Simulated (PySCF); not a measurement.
# C2H8B2O2: NMR shifts at several levels of theory

How much do the NMR shifts of C2H8B2O2 (`CBOBOC`) depend on the level of theory, and what does each level cost?

Programs: PySCF 2.14.0, with density-fitted response routines of our own. Each step states its level of theory. These are calculated values for one molecule in the gas phase, unless marked as measured. Atoms are numbered from 0 throughout.

### 1 The starting structure

14 atoms, charge 0, multiplicity 1; geometry from: GFN2-xTB. The atoms were then displaced at random by about 0.01 Å, so the start is not that level's minimum.

Bonds of the start (Å): C0–B1 1.59, B1–O2 1.29, O2–B3 1.36, B3–O4 1.33, O4–C5 1.40, C0–H6 1.07, C0–H7 1.07, C0–H8 1.11, B1–H9 1.19, B3–H10 1.17, C5–H11 1.09, C5–H12 1.08, C5–H13 1.09.

### 2 Geometry optimisation at PBE0-D3(BJ)/def2-SVP

The job: settings as JSON, then the geometry in Å.

```
{"job": {"xc": "PBE0", "basis": "def2-SVP", "d3": "d3bj", "grid": 1, "shake": 0.01, "kind": "geom"}, "charge": 0, "multiplicity": 1}
C     -2.767470    -0.070290     0.358930
B     -1.684430     1.089180     0.487080
O     -0.512150     0.952790    -0.044620
B      0.734060     0.733370    -0.544460
O      1.626900     0.124040     0.233770
C      2.939730    -0.132420    -0.168970
H     -2.473880    -0.856790    -0.302240
H     -2.988090    -0.469140     1.326010
H     -3.728580     0.364440     0.002190
H     -1.932740     2.096140     1.073460
H      0.935190     1.061700    -1.645660
H      3.137740     0.214010    -1.178700
H      3.088120    -1.205600    -0.129580
H      3.618430     0.363540     0.525030
```

Command:

```bash
OMP_NUM_THREADS=1 python probes_run.py task.json out
```

This one command runs all jobs of the session in turn.

The program printed:

```text
step   0  E = -280.76419919  max force = 0.050941
step   1  E = -280.77022838  max force = 0.008226
step   2  E = -280.77046533  max force = 0.002030
step   3  E = -280.77047422  max force = 0.001092
step   4  E = -280.77049875  max force = 0.000711
step   5  E = -280.77050437  max force = 0.000487
step   6  E = -280.77050693  max force = 0.000619
step   7  E = -280.77051031  max force = 0.000209
optimisation converged
```

Run time: 26 s. Hardware: 1 thread of Intel Xeon 6975P-C, shared host; peak memory 0.51 GiB.

Step by step:

| step | energy from step 0 (eV) | largest force component (eV/Å) |
| --- | --- | --- |
| 0 | 0.0000 | 2.6195 |
| 1 | -0.1641 | 0.4230 |
| 2 | -0.1705 | 0.1044 |
| 3 | -0.1708 | 0.0562 |
| 4 | -0.1714 | 0.0366 |
| 5 | -0.1716 | 0.0250 |
| 6 | -0.1716 | 0.0318 |
| 7 | -0.1717 | 0.0107 |

Distances of close pairs at the start and the end, largest changes first:

| bond | before (Å) | after (Å) | change (Å) |
| --- | --- | --- | --- |
| B1–O2 | 1.294 | 1.341 | +0.046 |
| B3–H10 | 1.167 | 1.212 | +0.046 |
| C0–H7 | 1.069 | 1.105 | +0.035 |
| C0–H6 | 1.069 | 1.100 | +0.031 |
| B1–H9 | 1.191 | 1.216 | +0.025 |
| C0–B1 | 1.592 | 1.568 | -0.024 |
| B3–O4 | 1.332 | 1.350 | +0.018 |
| O2–B3 | 1.361 | 1.343 | -0.018 |

The next job starts from the end point, and lists it.

| at the end point | value |
| --- | --- |
| point group (found at 0.08 Å tolerance) | C1 |
| rotational constants (GHz, main isotopes) | 12.951, 1.394, 1.336 |
| dipole moment (D) | 1.53 |

### 3 NMR shieldings: HF/pcSseg-1

The job: settings as JSON, then the geometry in Å.

```
{"job": {"kind": "nmr", "xc": "HF", "basis": "pcSseg-1", "pop": false}, "charge": 0, "multiplicity": 1}
C     -2.284210    -0.277580     0.662967
B     -1.194777     0.842475     0.790345
O      0.019969     0.718827     0.236795
B      1.211485     0.402570    -0.295526
O      2.099910    -0.276907     0.460424
C      3.377026    -0.618382    -0.004782
H     -1.985091    -1.123950     0.027824
H     -2.519507    -0.660483     1.671905
H     -3.228893     0.146618     0.283430
H     -1.417830     1.869426     1.402908
H      1.470474     0.738585    -1.431136
H      3.544674    -0.279342    -1.040824
H      3.504330    -1.711615     0.033635
H      4.141651    -0.161732     0.643220
```

Level: GIAO HF/pcSseg-1 NMR shielding, non-relativistic, gas phase.

The program printed:

```text
final grid: 110224 points
cycle   1  E = -279.4725084770  dE =  9.731e-01  |g| = 6.747e-01  |ddm| = 2.878e+00
cycle   2  E = -279.5597863798  dE = -8.728e-02  |g| = 3.701e-01  |ddm| = 5.716e-01
cycle   3  E = -279.5834100054  dE = -2.362e-02  |g| = 6.950e-02  |ddm| = 2.270e-01
cycle   4  E = -279.5848542553  dE = -1.444e-03  |g| = 1.089e-02  |ddm| = 7.465e-02
cycle   5  E = -279.5848945010  dE = -4.025e-05  |g| = 2.884e-03  |ddm| = 1.421e-02
cycle   6  E = -279.5848976834  dE = -3.182e-06  |g| = 8.726e-04  |ddm| = 4.356e-03
cycle   7  E = -279.5848979336  dE = -2.502e-07  |g| = 2.906e-04  |ddm| = 1.199e-03
cycle   8  E = -279.5848979612  dE = -2.764e-08  |g| = 9.006e-05  |ddm| = 3.652e-04
cycle   9  E = -279.5848979646  dE = -3.362e-09  |g| = 1.929e-05  |ddm| = 1.289e-04
cycle  10  E = -279.5848979649  dE = -2.575e-10  |g| = 5.398e-06  |ddm| = 3.857e-05
converged SCF energy = -279.5848979649

GIAO shielding tensors (ppm)
atom      isotropic    diamagn.    paramagn.     s11        s22        s33       span
  0 C      180.281     253.042     -72.762    165.264    178.301    197.277     32.013
  1 B       69.277     190.210    -120.933     17.827     79.840    110.163     92.336
  2 O      123.315     395.537    -272.222     61.786    107.382    200.777    138.991
  3 B       90.092     196.553    -106.461     76.545     95.359     98.373     21.827
  4 O      245.114     400.388    -155.274     74.339    316.163    344.841    270.501
  5 C      140.346     235.727     -95.381    117.157    117.402    186.481     69.324
  6 H       31.409      33.268      -1.859     27.293     30.388     36.548      9.255
  7 H       31.060      29.889       1.170     27.663     28.651     36.864      9.201
  8 H       31.007      29.404       1.604     27.674     28.338     37.010      9.336
  9 H       26.756      29.724      -2.968     24.792     26.389     29.086      4.294
 10 H       27.667      32.125      -4.458     25.015     27.758     30.226      5.211
 11 H       28.091      26.981       1.110     24.753     26.787     32.733      7.980
 12 H       28.064      26.981       1.083     23.873     26.136     34.184     10.310
 13 H       28.055      26.036       2.019     23.880     26.003     34.281     10.402
```

Wall time 3.4 s (1 thread of Intel Xeon 6975P-C, shared host); peak memory 0.72 GiB.

Shifts follow as δ = σ(reference) − σ, with reference shieldings (ppm) from runs at the same level and on the same kind of geometry: ¹H TMS 31.69, ¹³C TMS 190.8, ¹⁷O H2O 333.3, ¹¹B BF3·OEt2 115.3. The references are single molecules in the gas phase, so shifts against H2O, NH3, PH3, H3PO4 or CFCl3 are not on the usual liquid scales and can be off by tens of ppm. Atoms listed in one row are averaged.

| atoms | environment | σ (ppm) | δ (ppm) |
| --- | --- | --- | --- |
| C5 | methyl carbon bonded to O | 140.3 | 50.5 |
| C0 | methyl carbon bonded to B | 180.3 | 10.6 |
| H9 | hydrogen on a boron bonded to C, O | 26.76 | 4.93 |
| H10 | hydrogen on a boron bonded to 2 O | 27.67 | 4.02 |
| H11, H12, H13 | hydrogen on a methyl carbon bonded to O | 28.07 | 3.62 |
| H6, H7, H8 | hydrogen on a methyl carbon bonded to B | 31.16 | 0.53 |
| B1 | boron bonded to C, O, H | 69.3 | 46.0 |
| B3 | boron bonded to 2 O, H | 90.1 | 25.2 |
| O2 | oxygen bonded to 2 B | 123.3 | 210.0 |
| O4 | oxygen bonded to C, B | 245.1 | 88.2 |

### 4 NMR shieldings: LDA/pcSseg-1

The job, as its differences from that of step 3:

```diff
@@ -1,2 +1,2 @@
-{"job": {"kind": "nmr", "xc": "HF", "basis": "pcSseg-1", "pop": false}, "charge": 0, "multiplicity": 1}
+{"job": {"kind": "nmr", "xc": "LDA", "basis": "pcSseg-1", "pop": false}, "charge": 0, "multiplicity": 1}
 C     -2.284210    -0.277580     0.662967
```

Level: GIAO LDA/pcSseg-1 NMR shielding, non-relativistic, gas phase.

The program printed:

```text
coarse grid: 11480 points
cycle   1  E = -278.6067776634  dE =  4.997e-01  |g| = 9.881e-01  |ddm| = 3.080e+00
cycle   2  E = -277.9466794697  dE =  6.601e-01  |g| = 2.060e+00  |ddm| = 2.523e+00
cycle   3  E = -278.7827164551  dE = -8.360e-01  |g| = 2.682e-01  |ddm| = 1.968e+00
cycle   4  E = -278.7961849154  dE = -1.347e-02  |g| = 1.068e-01  |ddm| = 2.271e-01
cycle   5  E = -278.7981937174  dE = -2.009e-03  |g| = 5.009e-02  |ddm| = 9.243e-02
cycle   6  E = -278.7986340542  dE = -4.403e-04  |g| = 1.475e-02  |ddm| = 3.844e-02
cycle   7  E = -278.7986751475  dE = -4.109e-05  |g| = 2.446e-03  |ddm| = 1.048e-02
cycle   8  E = -278.7986768103  dE = -1.663e-06  |g| = 4.941e-04  |ddm| = 3.078e-03
final grid: 110224 points
cycle   9  E = -278.8721462795  dE = -4.958e-05  |g| = 4.807e-03  |ddm| = 1.816e-02
cycle  10  E = -278.8721379608  dE =  8.319e-06  |g| = 7.729e-03  |ddm| = 9.576e-03
cycle  11  E = -278.8721518493  dE = -1.389e-05  |g| = 8.299e-04  |ddm| = 5.720e-03
cycle  12  E = -278.8721519553  dE = -1.059e-07  |g| = 3.217e-04  |ddm| = 5.824e-04
cycle  13  E = -278.8721519732  dE = -1.794e-08  |g| = 1.034e-04  |ddm| = 2.546e-04
cycle  14  E = -278.8721519753  dE = -2.073e-09  |g| = 3.403e-05  |ddm| = 7.855e-05
cycle  15  E = -278.8721519755  dE = -2.045e-10  |g| = 6.897e-06  |ddm| = 3.061e-05
converged SCF energy = -278.8721519755

GIAO shielding tensors (ppm)
atom      isotropic    diamagn.    paramagn.     s11        s22        s33       span
  0 C      168.870     255.105     -86.234    145.657    169.549    191.405     45.748
  1 B       43.953     194.580    -150.627    -19.767     54.760     96.866    116.633
  2 O       33.085     391.979    -358.894    -49.767     22.031    126.992    176.759
  3 B       71.247     201.136    -129.889     52.647     78.631     82.464     29.817
  4 O      188.489     398.646    -210.157    -17.856    259.225    324.099    341.955
  5 C      122.261     240.992    -118.731     92.406     92.700    181.676     89.270
  6 H       30.549      32.707      -2.158     27.098     29.435     35.113      8.015
  7 H       30.129      29.233       0.896     27.074     27.989     35.324      8.250
  8 H       30.027      28.761       1.266     27.085     27.711     35.285      8.201
  9 H       25.113      28.901      -3.788     23.689     24.114     27.535      3.847
 10 H       26.105      31.451      -5.346     24.337     26.012     27.965      3.628
 11 H       26.775      26.884      -0.109     24.082     25.161     31.082      6.999
 12 H       26.881      26.842       0.039     23.076     24.965     32.602      9.527
 13 H       26.867      25.568       1.298     23.073     24.855     32.671      9.597
```

Run time: 9.1 s. Hardware: 1 thread of Intel Xeon 6975P-C, shared host; peak memory 0.71 GiB.

In short: δ C5 58.5, C0 11.9, B1 49.0, B3 21.7, H9 5.72, H10 4.72 ppm.

### 5 Shielding tensors: PBE/pcSseg-1

The job, as its differences from that of step 4:

```diff
@@ -1,2 +1,2 @@
-{"job": {"kind": "nmr", "xc": "LDA", "basis": "pcSseg-1", "pop": false}, "charge": 0, "multiplicity": 1}
+{"job": {"kind": "nmr", "xc": "PBE", "basis": "pcSseg-1", "pop": false}, "charge": 0, "multiplicity": 1}
 C     -2.284210    -0.277580     0.662967
```

Level: GIAO PBE/pcSseg-1 NMR shielding, non-relativistic, gas phase.

The program printed:

```text
coarse grid: 11480 points
cycle   1  E = -280.6567073353  dE =  5.031e-01  |g| = 9.712e-01  |ddm| = 3.080e+00
cycle   2  E = -280.0436525897  dE =  6.131e-01  |g| = 1.990e+00  |ddm| = 2.470e+00
cycle   3  E = -280.8260313203  dE = -7.824e-01  |g| = 2.560e-01  |ddm| = 1.920e+00
cycle   4  E = -280.8383045632  dE = -1.227e-02  |g| = 1.050e-01  |ddm| = 2.237e-01
cycle   5  E = -280.8403017658  dE = -1.997e-03  |g| = 4.707e-02  |ddm| = 9.138e-02
cycle   6  E = -280.8406928985  dE = -3.911e-04  |g| = 1.379e-02  |ddm| = 3.684e-02
cycle   7  E = -280.8407297377  dE = -3.684e-05  |g| = 2.066e-03  |ddm| = 9.880e-03
cycle   8  E = -280.8407308870  dE = -1.149e-06  |g| = 4.454e-04  |ddm| = 2.600e-03
final grid: 110224 points
cycle   9  E = -280.9130070786  dE = -2.164e-05  |g| = 1.892e-02  |ddm| = 2.637e-02
cycle  10  E = -280.9128275899  dE =  1.795e-04  |g| = 3.644e-02  |ddm| = 3.110e-02
cycle  11  E = -280.9130744103  dE = -2.468e-04  |g| = 3.667e-03  |ddm| = 2.195e-02
cycle  12  E = -280.9130775111  dE = -3.101e-06  |g| = 5.117e-04  |ddm| = 3.377e-03
cycle  13  E = -280.9130775635  dE = -5.234e-08  |g| = 2.224e-04  |ddm| = 5.351e-04
cycle  14  E = -280.9130775710  dE = -7.577e-09  |g| = 8.381e-05  |ddm| = 1.745e-04
cycle  15  E = -280.9130775725  dE = -1.483e-09  |g| = 1.068e-05  |ddm| = 6.498e-05
cycle  16  E = -280.9130775726  dE = -2.524e-11  |g| = 3.252e-06  |ddm| = 1.149e-05
converged SCF energy = -280.9130775726

GIAO shielding tensors (ppm)
atom      isotropic    diamagn.    paramagn.     s11        s22        s33       span
  0 C      168.775     253.728     -84.953    149.030    168.075    189.219     40.189
  1 B       49.873     195.002    -145.129     -7.844     59.826     97.638    105.481
  2 O       47.196     392.770    -345.575    -28.871     34.030    136.427    165.298
  3 B       74.774     201.197    -126.423     56.692     82.873     84.758     28.066
  4 O      189.530     398.672    -209.142     -3.508    255.663    316.436    319.944
  5 C      122.536     239.755    -117.220     94.080     95.070    178.457     84.377
  6 H       30.932      33.127      -2.196     27.579     29.889     35.327      7.748
  7 H       30.506      29.530       0.976     27.581     28.465     35.473      7.892
  8 H       30.417      29.024       1.393     27.580     28.192     35.480      7.900
  9 H       25.648      29.339      -3.691     24.226     24.768     27.951      3.725
 10 H       26.603      31.995      -5.393     24.804     26.504     28.499      3.695
 11 H       27.210      27.202       0.008     24.561     25.599     31.470      6.908
 12 H       27.332      27.207       0.125     23.602     25.452     32.942      9.340
 13 H       27.318      25.818       1.500     23.600     25.346     33.008      9.407
```

Wall time 12 s (1 thread of Intel Xeon 6975P-C, shared host); peak memory 0.74 GiB.

In short: δ C5 57.5, C0 11.3, B1 44.9, B3 20.0, H9 5.55, H10 4.59 ppm.

### 6 Nuclear shieldings: BLYP/pcSseg-1

The job, as its differences from that of step 5:

```diff
@@ -1,2 +1,2 @@
-{"job": {"kind": "nmr", "xc": "PBE", "basis": "pcSseg-1", "pop": false}, "charge": 0, "multiplicity": 1}
+{"job": {"kind": "nmr", "xc": "BLYP", "basis": "pcSseg-1", "pop": false}, "charge": 0, "multiplicity": 1}
 C     -2.284210    -0.277580     0.662967
```

Level: GIAO BLYP/pcSseg-1 NMR shielding, non-relativistic, gas phase.

The program printed:

```text
coarse grid: 11480 points
cycle   1  E = -280.8847993740  dE =  5.191e-01  |g| = 1.071e+00  |ddm| = 3.081e+00
cycle   2  E = -280.0891535178  dE =  7.956e-01  |g| = 2.241e+00  |ddm| = 2.835e+00
cycle   3  E = -281.0827117149  dE = -9.936e-01  |g| = 2.844e-01  |ddm| = 2.290e+00
cycle   4  E = -281.0970288834  dE = -1.432e-02  |g| = 1.321e-01  |ddm| = 2.622e-01
cycle   5  E = -281.1003387669  dE = -3.310e-03  |g| = 5.429e-02  |ddm| = 1.130e-01
cycle   6  E = -281.1008439858  dE = -5.052e-04  |g| = 1.695e-02  |ddm| = 4.313e-02
cycle   7  E = -281.1009000388  dE = -5.605e-05  |g| = 2.075e-03  |ddm| = 1.185e-02
cycle   8  E = -281.1009011660  dE = -1.127e-06  |g| = 4.741e-04  |ddm| = 2.673e-03
final grid: 110224 points
cycle   9  E = -281.1794411996  dE = -5.020e-05  |g| = 9.626e-03  |ddm| = 2.109e-02
cycle  10  E = -281.1794049902  dE =  3.621e-05  |g| = 1.608e-02  |ddm| = 1.687e-02
cycle  11  E = -281.1794618767  dE = -5.689e-05  |g| = 1.994e-03  |ddm| = 1.066e-02
cycle  12  E = -281.1794626691  dE = -7.924e-07  |g| = 2.668e-04  |ddm| = 1.691e-03
cycle  13  E = -281.1794626831  dE = -1.401e-08  |g| = 1.114e-04  |ddm| = 2.818e-04
cycle  14  E = -281.1794626851  dE = -1.967e-09  |g| = 6.018e-05  |ddm| = 1.096e-04
cycle  15  E = -281.1794626857  dE = -6.642e-10  |g| = 1.163e-05  |ddm| = 4.356e-05
converged SCF energy = -281.1794626857

GIAO shielding tensors (ppm)
atom      isotropic    diamagn.    paramagn.     s11        s22        s33       span
  0 C      164.364     252.012     -87.648    145.454    162.607    185.032     39.579
  1 B       47.862     194.489    -146.627     -9.123     58.025     94.685    103.808
  2 O       47.725     393.518    -345.793    -25.977     33.507    135.646    161.623
  3 B       72.781     200.357    -127.576     54.870     81.111     82.363     27.492
  4 O      186.478     399.477    -212.999     -3.848    251.577    311.705    315.553
  5 C      117.275     238.397    -121.121     88.677     89.561    173.588     84.911
  6 H       31.139      33.219      -2.080     27.920     30.180     35.316      7.397
  7 H       30.694      29.548       1.146     27.881     28.789     35.411      7.530
  8 H       30.612      29.032       1.580     27.879     28.512     35.446      7.567
  9 H       25.951      29.617      -3.666     24.528     25.181     28.143      3.614
 10 H       26.860      32.295      -5.435     25.063     26.830     28.685      3.622
 11 H       27.359      27.355       0.004     24.796     25.727     31.554      6.758
 12 H       27.484      27.341       0.143     23.819     25.638     32.994      9.175
 13 H       27.470      25.892       1.578     23.818     25.537     33.055      9.238
```

Run time: 11 s. Hardware: 1 thread of Intel Xeon 6975P-C, shared host; peak memory 0.74 GiB.

In short: δ C5 58.0, C0 11.0, B1 45.0, B3 20.1, H9 5.41, H10 4.50 ppm.

### 7 Shielding tensors: BP86/pcSseg-1

The job, as its differences from that of step 6:

```diff
@@ -1,2 +1,2 @@
-{"job": {"kind": "nmr", "xc": "BLYP", "basis": "pcSseg-1", "pop": false}, "charge": 0, "multiplicity": 1}
+{"job": {"kind": "nmr", "xc": "BP86", "basis": "pcSseg-1", "pop": false}, "charge": 0, "multiplicity": 1}
 C     -2.284210    -0.277580     0.662967
```

Method: GIAO BP86/pcSseg-1 NMR shielding, non-relativistic, gas phase.

The program printed:

```text
coarse grid: 11480 points
cycle   1  E = -281.0073964333  dE =  5.063e-01  |g| = 9.847e-01  |ddm| = 3.075e+00
cycle   2  E = -280.3910607850  dE =  6.163e-01  |g| = 2.006e+00  |ddm| = 2.364e+00
cycle   3  E = -281.1794536362  dE = -7.884e-01  |g| = 2.510e-01  |ddm| = 1.833e+00
cycle   4  E = -281.1912046183  dE = -1.175e-02  |g| = 1.055e-01  |ddm| = 2.185e-01
cycle   5  E = -281.1932484741  dE = -2.044e-03  |g| = 4.588e-02  |ddm| = 8.959e-02
cycle   6  E = -281.1936177996  dE = -3.693e-04  |g| = 1.342e-02  |ddm| = 3.524e-02
cycle   7  E = -281.1936528795  dE = -3.508e-05  |g| = 1.987e-03  |ddm| = 9.443e-03
cycle   8  E = -281.1936539082  dE = -1.029e-06  |g| = 4.317e-04  |ddm| = 2.414e-03
final grid: 110224 points
cycle   9  E = -281.2683189652  dE = -4.712e-05  |g| = 1.011e-02  |ddm| = 2.176e-02
cycle  10  E = -281.2682666061  dE =  5.236e-05  |g| = 1.974e-02  |ddm| = 1.645e-02
cycle  11  E = -281.2683372831  dE = -7.068e-05  |g| = 1.741e-03  |ddm| = 1.166e-02
cycle  12  E = -281.2683380075  dE = -7.244e-07  |g| = 3.041e-04  |ddm| = 1.739e-03
cycle  13  E = -281.2683380180  dE = -1.052e-08  |g| = 1.539e-04  |ddm| = 3.076e-04
cycle  14  E = -281.2683380217  dE = -3.683e-09  |g| = 5.783e-05  |ddm| = 1.196e-04
cycle  15  E = -281.2683380224  dE = -6.817e-10  |g| = 9.111e-06  |ddm| = 4.425e-05
converged SCF energy = -281.2683380224

GIAO shielding tensors (ppm)
atom      isotropic    diamagn.    paramagn.     s11        s22        s33       span
  0 C      168.660     254.263     -85.603    149.229    168.263    188.488     39.258
  1 B       50.828     194.498    -143.670     -6.180     60.963     97.701    103.881
  2 O       51.049     392.787    -341.738    -23.344     37.421    139.069    162.414
  3 B       75.386     200.977    -125.592     57.614     83.545     84.998     27.383
  4 O      191.702     399.014    -207.312      0.108    257.785    317.214    317.106
  5 C      121.869     239.971    -118.101     93.658     94.601    177.349     83.691
  6 H       31.007      33.281      -2.274     27.635     30.005     35.381      7.746
  7 H       30.592      29.620       0.972     27.672     28.545     35.559      7.887
  8 H       30.508      29.097       1.411     27.669     28.276     35.579      7.910
  9 H       25.744      29.467      -3.723     24.307     24.882     28.043      3.736
 10 H       26.684      32.089      -5.404     24.862     26.579     28.612      3.750
 11 H       27.280      27.280       0.000     24.602     25.674     31.564      6.962
 12 H       27.399      27.249       0.149     23.669     25.513     33.015      9.346
 13 H       27.385      25.862       1.523     23.668     25.404     33.083      9.415
```

It took 11 s on 1 thread of Intel Xeon 6975P-C, shared host; peak memory 0.74 GiB.

In short: δ C5 57.9, C0 11.1, B1 44.4, B3 19.9, H9 5.52, H10 4.58 ppm.

[end of part 1 of 2]
